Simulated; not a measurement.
This script makes vertical energies of changing the electron count of CH₇NOSi, SMILES CN[SiH2]O with the Python package of the program (0.2.0).

Script `ip.py`:
```python
"""Removing and adding an electron on CH7NOSi at fixed geometry."""

from dataclasses import dataclass

import dft as az
from ase import Atoms


@dataclass(frozen=True)
class Options:
    basis: str = "def2-SVPD"
    xc: str = "pbe0"


settings = Options()


def total_energy(molecule, charge=0, unpaired=0):
    calc = (
        molecule.calculation()
        .basis(gaussian=settings.basis)
        .functional(settings.xc)
    )
    if charge:
        calc = calc.charge(charge)
    if unpaired:
        calc = calc.spin("collinear", total=unpaired)
    report = calc.run(threads=1).report
    if report["published_state_doubts"]:
        print("  doubts:", report["published_state_doubts"])
    return report["free_energy_ev"]


def main() -> None:
    atoms = Atoms(["C", "N", "Si", "O", "H", "H", "H", "H", "H", "H", "H"], positions=[
        [-0.9945, 0.9962, -0.2772],
        [-0.505, 0.0836, 0.66],
        [0.9973, -0.6214, 0.564],
        [0.9932, -1.6306, -0.7177],
        [-1.1655, 0.5886, -1.2998],
        [-0.4043, 1.9426, -0.3788],
        [-1.9996, 1.3838, 0.0552],
        [-1.1353, -0.6472, 0.7902],
        [1.2734, -1.367, 1.8598],
        [2.0353, 0.4233, 0.3221],
        [0.9703, -1.2089, -1.5572],
    ])
    ch7nosi = az.Crystal.molecule_from_ase(atoms)

    # delta-SCF style differences, no relaxation
    parent = total_energy(ch7nosi, 0, 0)
    cation = total_energy(ch7nosi, 1, 1)
    print(f"E(N)   = {parent:.5f} eV")
    print(f"E(N-1) = {cation:.5f} eV  (1 unpaired)")
    print(f"vertical ionisation energy {cation - parent:.3f} eV")
    anion = total_energy(ch7nosi, -1, 1)
    print(f"E(N+1) = {anion:.5f} eV  (1 unpaired)")
    print(f"vertical electron affinity {parent - anion:.3f} eV" + ("" if anion < parent else " (unbound in this basis)"))
    print(f"fundamental gap IP - EA = {cation + anion - 2 * parent:.3f} eV")


if __name__ == "__main__":
    main()
```

What does it cost to change the electron count at this fixed geometry?

At this unrelaxed geometry removing an electron costs 9.32 eV and an added one is unbound in this basis (by 1.46 eV).

The run itself:

Running `python ip.py` prints:
```text
E(N)   = -12552.71192 eV
E(N-1) = -12543.39187 eV  (1 unpaired)
vertical ionisation energy 9.320 eV
E(N+1) = -12551.25038 eV  (1 unpaired)
vertical electron affinity -1.462 eV (unbound in this basis)
fundamental gap IP - EA = 10.782 eV
```

Reading the output:
- Total energies depend on the basis set; only differences at equal settings carry meaning.
- The geometry is a force-field or estimated start, not a minimum of this method, and the basis set is short of its limit. All parts are taken at fixed geometry, without zero-point energy. At an unrelaxed start these energies can be a whole eV from those at the minimum, and a small affinity can change sign.
- A negative electron affinity means that the anion is unbound here; its size hangs on the basis and tends to about zero as the basis grows, and so does its part in any gap built on it.
- Wall time of the script: 30 s on 1 thread of Arm Neoverse V2, with other jobs on the host, peak memory 0.43 GiB.
